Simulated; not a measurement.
# SiGeNH₅: an energy map over two coordinates

How does the energy of GeH5NSi, SMILES [SiH2]=[N][GeH3] change over two coordinates at once? A grid of runs gives the map.

Computed with an electronic-structure code. Level: RKS PBE0-D4/def2-TZVP.

## Step 1: The system as given

SMILES `[SiH2]=[N][GeH3]`, 8 atoms, charge 0, spin multiplicity 1.

Atoms are counted from 1 here; the program's logs count them from 0.

Bond lengths: Si1–N2 1.610 Å, Si1–H4 1.511 Å, Si1–H5 1.498 Å, N2–Ge3 1.840 Å, Ge3–H6 1.557 Å, Ge3–H7 1.552 Å, Ge3–H8 1.557 Å. Angles: N2–Si1–H4 129.0°, N2–Si1–H5 119.3°, H4–Si1–H5 111.7°, Si1–N2–Ge3 138.0°, N2–Ge3–H6 110.8°, N2–Ge3–H7 108.2°, N2–Ge3–H8 110.7°, H6–Ge3–H7 109.1°, H6–Ge3–H8 109.0°, H7–Ge3–H8 108.9°.

Geometry (Å):

```xyz
8

Si   -0.88121    1.26172   -0.90672
N     0.40925    0.42977   -0.42122
Ge    0.78497   -0.98555    0.69258
H    -2.33056    1.07846   -0.52024
H    -0.70353    2.39349   -1.87225
H     0.32580   -0.68106    2.14908
H     2.31940   -1.21698    0.68234
H     0.07588   -2.27983    0.19641
```

This geometry comes from a loose relaxation at PBE in a small basis, which is not shown.

## Step 2: The minimum at this level

input.yaml

```yaml
crystal:
  periodic: [false, false, false]
  atoms:
    - { symbol: Si, position_ang: [-0.881205, 1.261717, -0.906719] }
    - { symbol: "N", position_ang: [0.409248, 0.429766, -0.421217] }
    - { symbol: Ge, position_ang: [0.784967, -0.985554, 0.692579] }
    - { symbol: H, position_ang: [-2.330559, 1.078458, -0.520245] }
    - { symbol: H, position_ang: [-0.703532, 2.393491, -1.872246] }
    - { symbol: H, position_ang: [0.325802, -0.681058, 2.149084] }
    - { symbol: H, position_ang: [2.319398, -1.216979, 0.682343] }
    - { symbol: H, position_ang: [0.075881, -2.279832, 0.196412] }
basis:
  gaussian: { orbitals: def2-TZVP }
hamiltonian:
  xc: pbe0
  dispersion: d4
output:
  forces: true
relax:
  f_tol: 0.003
  max_steps: 120
```

Launch:

```
dft run input.yaml --threads 1 --pin off --max-ram 2560MiB --backend cpu --events-out ev --progress --plain --runs-dir out
```

Output, cut to the lines that bear on the results:

```text
Warning: RAYON_NUM_THREADS=1 ignored (pool sized by the plan → 1); use --threads N
[...]
Functional definition: PBE0
[...]
1044 factors; their error is unknown
[...]
mean field -65954.71341122 eV, -2423.7910121520 hartree, gradient 3.5e-5 eV, S^2 0.000000; 0 other end points of the search recorded, 0 dependent functions left out
[...]
reference -65954.71344510 eV, -2423.7910133970 hartree; 29, 29 occupied and 117, 117 virtual orbitals, 1044 factors
relax step   1: F+E_penalty+E_count = -65954.85364886 eV  Δ(F+E_penalty+E_count) = +0.000e0 eV  max|allowed force component| = 9.753e-1 eV/Å  Δτ_max = 0.0000 Å  (27 SCF iters, accepted)
[...]
relax step   5: F+E_penalty+E_count = -65954.89448020 eV  Δ(F+E_penalty+E_count) = -1.186e-3 eV  max|allowed force component| = 9.945e-3 eV/Å  Δτ_max = 0.0799 Å  (30 SCF iters, accepted)
[...]
relax step   9: F+E_penalty+E_count = -65954.90662737 eV  Δ(F+E_penalty+E_count) = -1.892e-3 eV  max|allowed force component| = 1.788e-1 eV/Å  Δτ_max = 0.1162 Å  (29 SCF iters, accepted)
[...]
relax step  13: F+E_penalty+E_count = -65954.92356307 eV  Δ(F+E_penalty+E_count) = -6.634e-4 eV  max|allowed force component| = 6.880e-2 eV/Å  Δτ_max = 0.1457 Å  (30 SCF iters, accepted)
[...]
relax step  15: F+E_penalty+E_count = -65954.92414947 eV  Δ(F+E_penalty+E_count) = -1.378e-4 eV  max|allowed force component| = 9.659e-3 eV/Å  Δτ_max = 0.0053 Å  (32 SCF iters, accepted)
[...]
relax step  16: F+E_penalty+E_count = -65954.92416447 eV  Δ(F+E_penalty+E_count) = -1.500e-5 eV  max|allowed force component| = 1.690e-3 eV/Å  Δτ_max = 0.0025 Å  (23 SCF iters, accepted)
1044 factors; their error is unknown
[...]
mean field -65954.78159988 eV, -2423.7935180388 hartree, gradient 1.3e-5 eV, S^2 0.000000; 1 other end points of the search recorded, 0 dependent functions left out
[...]
reference -65954.78163340 eV, -2423.7935192708 hartree; 29, 29 occupied and 117, 117 virtual orbitals, 1044 factors
Total energy: -65954.92419799 eV, -2423.7987584229 hartree
Atom 0 at    -0.814948     1.272613    -0.862318 Å, force     0.001009    -0.001690     0.000976 eV/Å
Atom 1 at     0.279649     0.137864    -0.717176 Å, force    -0.001030     0.000780    -0.000170 eV/Å
Atom 2 at     0.715679    -1.033262     0.608690 Å, force    -0.000136     0.000384    -0.000082 eV/Å
Atom 3 at    -1.833602     1.681612     0.144835 Å, force     0.000115    -0.000114     0.000043 eV/Å
Atom 4 at    -0.910828     2.069162    -2.105917 Å, force     0.000195     0.000426    -0.000587 eV/Å
Atom 5 at    -0.181962    -0.878312     1.860146 Å, force    -0.000248     0.000093     0.000169 eV/Å
Atom 6 at     2.180533    -0.786067     1.011252 Å, force     0.000151     0.000233    -0.000152 eV/Å
Atom 7 at     0.565480    -2.463601     0.060479 Å, force    -0.000056    -0.000112    -0.000197 eV/Å
Dipole moment:    -0.354600     0.331807     0.016150 e Å
```

It took 100 s on 1 thread of Arm Neoverse V1, shared host; peak memory 0.31 GiB.

The steps of the relaxation:

```
step  energy from step 1 (eV)  largest force component (eV/Å)
   1                   0.0000                          0.9753
   2                  -0.0329                          0.5118
   3                  -0.0389                          0.0565
   4                  -0.0396                          0.0394
   5                  -0.0408                          0.0099
   6                  -0.0413                          0.1187
   7                  -0.0422                          0.1016
   8                  -0.0511                          0.0392
   9                  -0.0530                          0.1788
  10                  -0.0562                          0.2874
  11                  -0.0671                          0.0527
  12                  -0.0693                          0.0426
  13                  -0.0699                          0.0688
  14                  -0.0704                          0.0250
  15                  -0.0705                          0.0097
  16                  -0.0705                          0.0017
```

Bond lengths before and after, largest changes first:

```
  bond  before (Å)  after (Å)  change (Å)
Si1–N2       1.610      1.583      -0.027
Si1–H4       1.511      1.490      -0.021
Si1–H5       1.498      1.480      -0.018
Ge3–H8       1.557      1.539      -0.018
N2–Ge3       1.840      1.822      -0.018
Ge3–H7       1.552      1.539      -0.013
Ge3–H6       1.557      1.548      -0.009
```

## Step 3: The grid

First coordinate, umbrella angle at Si1 (between each of its bonds and their common axis; 90 is planar): 9 values from 66 to 114 °. Second coordinate, change of the bonds Si1–N2, Si1–H4, Si1–H5, all alike: 9 values from −0.167 to 0.258 Å.

Nothing else is relaxed (all other coordinates rigid). Energies count from the relaxed molecule at the same level. Points are written as (first, second).

Below, 3 of the grid's runs; all are launched alike.

## Step 4: Grid point (90°, −0.008 Å)

input.yaml

```yaml
crystal:
  periodic: [false, false, false]
  atoms:
    - { symbol: Si, position_ang: [-0.814948, 1.272613, -0.862318] }
    - { symbol: "N", position_ang: [0.274131, 0.143611, -0.717902] }
    - { symbol: Ge, position_ang: [0.710171, -1.027505, 0.607971] }
    - { symbol: H, position_ang: [-1.82812, 1.679428, 0.139433] }
    - { symbol: H, position_ang: [-0.910298, 2.064869, -2.099188] }
    - { symbol: H, position_ang: [-0.187474, -0.87256, 1.859423] }
    - { symbol: H, position_ang: [2.175021, -0.78029, 1.010535] }
    - { symbol: H, position_ang: [0.55999, -2.457847, 0.059765] }
basis:
  gaussian: { orbitals: def2-TZVP }
hamiltonian:
  xc: pbe0
  dispersion: d4
output:
  forces: true
```

Launch:

```
dft run input.yaml --threads 1 --pin off --max-ram 2560MiB --backend cpu --events-out ev --progress --plain --runs-dir out
```

Output, cut to the lines that bear on the results:

```text
Warning: RAYON_NUM_THREADS=1 ignored (pool sized by the plan → 1); use --threads N
[...]
Functional definition: PBE0
[...]
1044 factors; their error is unknown
[...]
mean field -65954.77858157 eV, -2423.7934071179 hartree, gradient 8.0e-5 eV, S^2 0.000000; 0 other end points of the search recorded, 0 dependent functions left out
[...]
reference -65954.77861501 eV, -2423.7934083469 hartree; 29, 29 occupied and 117, 117 virtual orbitals, 1044 factors
Total energy: -65954.92138551 eV, -2423.7986550661 hartree
Atom 0 at    -0.814948     1.272613    -0.862318 Å, force    -0.161445     0.168565    -0.023468 eV/Å
Atom 1 at     0.274131     0.143611    -0.717902 Å, force     0.265208    -0.292374     0.065304 eV/Å
Atom 2 at     0.710171    -1.027505     0.607971 Å, force     0.012365    -0.003861    -0.013821 eV/Å
Atom 3 at    -1.828120     1.679428     0.139433 Å, force    -0.100144     0.040145     0.099071 eV/Å
Atom 4 at    -0.910298     2.064869    -2.099188 Å, force    -0.013684     0.086149    -0.128501 eV/Å
Atom 5 at    -0.187474    -0.872560     1.859423 Å, force    -0.001641     0.002525    -0.001769 eV/Å
Atom 6 at     2.175021    -0.780290     1.010535 Å, force    -0.000344    -0.000526     0.001547 eV/Å
Atom 7 at     0.559990    -2.457847     0.059765 Å, force    -0.000315    -0.000623     0.001636 eV/Å
Dipole moment:    -0.353224     0.329964     0.017040 e Å
```

Wall time 5.7 s (1 thread of Arm Neoverse V1, shared host); peak memory 0.29 GiB.

That is 0.06 kcal/mol from the zero.

## Step 5: Grid point (78°, −0.008 Å)

input.yaml

```yaml
crystal:
  periodic: [false, false, false]
  atoms:
    - { symbol: Si, position_ang: [-0.814948, 1.272613, -0.862318] }
    - { symbol: "N", position_ang: [0.460501, 0.386856, -0.597256] }
    - { symbol: Ge, position_ang: [1.045975, -0.589419, 0.825308] }
    - { symbol: H, position_ang: [-1.608295, 1.876128, 0.23399] }
    - { symbol: H, position_ang: [-0.711836, 2.251788, -1.956481] }
    - { symbol: H, position_ang: [0.075277, -0.529673, 2.029503] }
    - { symbol: H, position_ang: [2.415716, -0.038502, 1.260344] }
    - { symbol: H, position_ang: [1.197325, -2.054389, 0.378183] }
basis:
  gaussian: { orbitals: def2-TZVP }
hamiltonian:
  xc: pbe0
  dispersion: d4
output:
  forces: true
```

Launch:

```
dft run input.yaml --threads 1 --pin off --max-ram 2560MiB --backend cpu --events-out ev --progress --plain --runs-dir out
```

Output, cut to the lines that bear on the results:

```text
Warning: RAYON_NUM_THREADS=1 ignored (pool sized by the plan → 1); use --threads N
[...]
Functional definition: PBE0
[...]
1044 factors; their error is unknown
[...]
mean field -65954.47622195 eV, -2423.7822956072 hartree, gradient 3.6e-5 eV, S^2 0.000000; 0 other end points of the search recorded, 0 dependent functions left out
[...]
reference -65954.47625507 eV, -2423.7822968242 hartree; 29, 29 occupied and 117, 117 virtual orbitals, 1044 factors
Total energy: -65954.61954586 eV, -2423.7875626637 hartree
Atom 0 at    -0.814948     1.272613    -0.862318 Å, force     0.574639     1.430664     0.529732 eV/Å
Atom 1 at     0.460501     0.386856    -0.597256 Å, force     0.432595    -0.761444    -0.002317 eV/Å
Atom 2 at     1.045975    -0.589419     0.825308 Å, force    -0.073648    -0.178653    -0.025303 eV/Å
Atom 3 at    -1.608295     1.876128     0.233990 Å, force    -0.571091    -0.300628     0.054382 eV/Å
Atom 4 at    -0.711836     2.251788    -1.956481 Å, force    -0.369540    -0.220363    -0.543620 eV/Å
Atom 5 at     0.075277    -0.529673     2.029503 Å, force     0.005703     0.013381    -0.002258 eV/Å
Atom 6 at     2.415716    -0.038502     1.260344 Å, force    -0.016495     0.033745    -0.045275 eV/Å
Atom 7 at     1.197325    -2.054389     0.378183 Å, force     0.017837    -0.016703     0.034659 eV/Å
Dipole moment:    -0.420826     0.177102    -0.033021 e Å
```

It took 6.5 s on 1 thread of Arm Neoverse V1, shared host; peak memory 0.29 GiB.

That is 7.0 kcal/mol from the zero.

## Step 6: The run at (66°, −0.114 Å)

input.yaml

```yaml
crystal:
  periodic: [false, false, false]
  atoms:
    - { symbol: Si, position_ang: [-0.814948, 1.272613, -0.862318] }
    - { symbol: "N", position_ang: [0.496516, 0.709441, -0.513369] }
    - { symbol: Ge, position_ang: [1.186766, -0.040953, 0.996613] }
    - { symbol: H, position_ang: [-1.315248, 1.991092, 0.198869] }
    - { symbol: H, position_ang: [-0.539273, 2.315019, -1.70088] }
    - { symbol: H, position_ang: [0.164836, -0.09158, 2.15808] }
    - { symbol: H, position_ang: [2.403938, 0.791056, 1.438438] }
    - { symbol: H, position_ang: [1.635435, -1.475058, 0.663445] }
basis:
  gaussian: { orbitals: def2-TZVP }
hamiltonian:
  xc: pbe0
  dispersion: d4
output:
  forces: true
```

Launch:

```
dft run input.yaml --threads 1 --pin off --max-ram 2560MiB --backend cpu --events-out ev --progress --plain --runs-dir out
```

Output, cut to the lines that bear on the results:

```text
Warning: RAYON_NUM_THREADS=1 ignored (pool sized by the plan → 1); use --threads N
[...]
Functional definition: PBE0
[...]
1044 factors; their error is unknown
[...]
mean field -65952.67163297 eV, -2423.7159781852 hartree, gradient 4.3e-5 eV, S^2 0.000000; 0 other end points of the search recorded, 0 dependent functions left out
[...]
reference -65952.67166497 eV, -2423.7159793613 hartree; 29, 29 occupied and 117, 117 virtual orbitals, 1044 factors
Total energy: -65952.81873189 eV, -2423.7213839707 hartree
Atom 0 at    -0.814948     1.272613    -0.862318 Å, force    -5.088606     2.615774    -1.230916 eV/Å
Atom 1 at     0.496516     0.709441    -0.513369 Å, force     7.623911    -4.656253     2.097305 eV/Å
Atom 2 at     1.186766    -0.040953     0.996613 Å, force     0.159364    -0.327784    -0.037629 eV/Å
Atom 3 at    -1.315248     1.991092     0.198869 Å, force    -2.368060     0.645843     2.294421 eV/Å
Atom 4 at    -0.539273     2.315019    -1.700880 Å, force    -0.289118     1.660846    -3.073949 eV/Å
Atom 5 at     0.164836    -0.091580     2.158080 Å, force    -0.019495     0.045358    -0.040529 eV/Å
Atom 6 at     2.403938     0.791056     1.438438 Å, force    -0.040597     0.028734    -0.065817 eV/Å
Atom 7 at     1.635435    -1.475058     0.663445 Å, force     0.022601    -0.012516     0.057113 eV/Å
Dipole moment:    -0.396620    -0.025817    -0.043467 e Å
```

Wall time 6.4 s (1 thread of Arm Neoverse V1, shared host); peak memory 0.29 GiB.

On the map this point reads 48.6 kcal/mol.

## Step 7: All points together

81 points were computed. Energies in kcal/mol, from the relaxed molecule at the same level:

```tsv
change of the bonds Si1–N2, Si1–H4, Si1–H5, all alike (Å) ↓, umbrella angle at Si1 (between each of its bonds and their common axis; 90 is planar) (°) →	66	72	78	84	90	96	102	108	114
0.258	59.2	52.6	48.1	45.4	44.5	45.4	48.1	52.7	59.2
0.205	47.7	40.1	34.7	31.5	30.5	31.5	34.7	40.1	47.7
0.152	37.9	29.3	23.1	19.4	18.2	19.4	23.1	29.3	37.9
0.099	30.7	21.0	14.0	9.8	8.4	9.8	14.0	21.0	30.7
0.046	26.8	16.0	8.2	3.5	2.0	3.5	8.2	16.0	26.8
−0.008	27.6	15.6	7.0	1.8	0.1	1.8	7.0	15.6	27.6
−0.061	34.3	21.2	11.8	6.0	4.1	6.0	11.8	21.2	34.3
−0.114	48.6	34.3	24.1	17.9	15.8	17.9	24.1	34.3	48.6
−0.167	72.6	57.2	46.1	39.4	37.1	39.4	46.1	57.2	72.6
```

On the same grid, largest force on an atom (eV/Å):

| change of the bonds Si1–N2, Si1–H4, Si1–H5, all alike (Å) ↓, umbrella angle at Si1 (between each of its bonds and their common axis; 90 is planar) (°) → | 66 | 72 | 78 | 84 | 90 | 96 | 102 | 108 | 114 |
| --- | --- | --- | --- | --- | --- | --- | --- | --- | --- |
| 0.258 | 6.0 | 5.7 | 6.1 | 6.4 | 6.5 | 6.4 | 6.1 | 5.7 | 6.0 |
| 0.205 | 5.7 | 5.1 | 5.5 | 5.8 | 5.9 | 5.8 | 5.5 | 5.1 | 5.7 |
| 0.152 | 5.2 | 4.5 | 4.6 | 4.9 | 5.0 | 4.9 | 4.6 | 4.5 | 5.2 |
| 0.099 | 4.4 | 3.9 | 3.4 | 3.7 | 3.8 | 3.7 | 3.4 | 3.9 | 4.4 |
| 0.046 | 3.5 | 3.0 | 2.3 | 1.9 | 2.0 | 1.9 | 2.3 | 3.0 | 3.5 |
| −0.008 | 2.6 | 2.2 | 1.6 | 0.9 | 0.4 | 0.9 | 1.6 | 2.2 | 2.6 |
| −0.061 | 5.1 | 4.4 | 3.9 | 3.6 | 3.5 | 3.6 | 3.9 | 4.4 | 5.1 |
| −0.114 | 9.2 | 8.5 | 8.0 | 7.7 | 7.6 | 7.7 | 8.0 | 8.5 | 9.2 |
| −0.167 | 14.5 | 13.8 | 13.3 | 13.0 | 12.9 | 13.0 | 13.3 | 13.8 | 14.5 |

## Step 8: What came out

| quantity | value |
| --- | --- |
| lowest point | (90°, −0.008 Å), 0.06 kcal/mol |
| highest computed point | (114°, −0.167 Å), 72.5 kcal/mol above the lowest |
| largest force on an atom (eV/Å) | 0.4 at (90°, −0.008 Å) to 14.5 at (66°, −0.167 Å); 0.4 at the lowest point |
| time for the whole task | 9.9 min on 1 thread, shared host |

What this shows: The lowest computed point is at (90°, −0.008 Å), 0.06 kcal/mol from the relaxed molecule at the same level. The grid is coarse, so the true minimum lies between grid points and may sit elsewhere than the lowest one. No other kind of well shows on this grid. The highest computed point, (114°, −0.167 Å), lies 72.5 kcal/mol above the lowest. Round the minimum the two coordinates are nearly uncoupled.
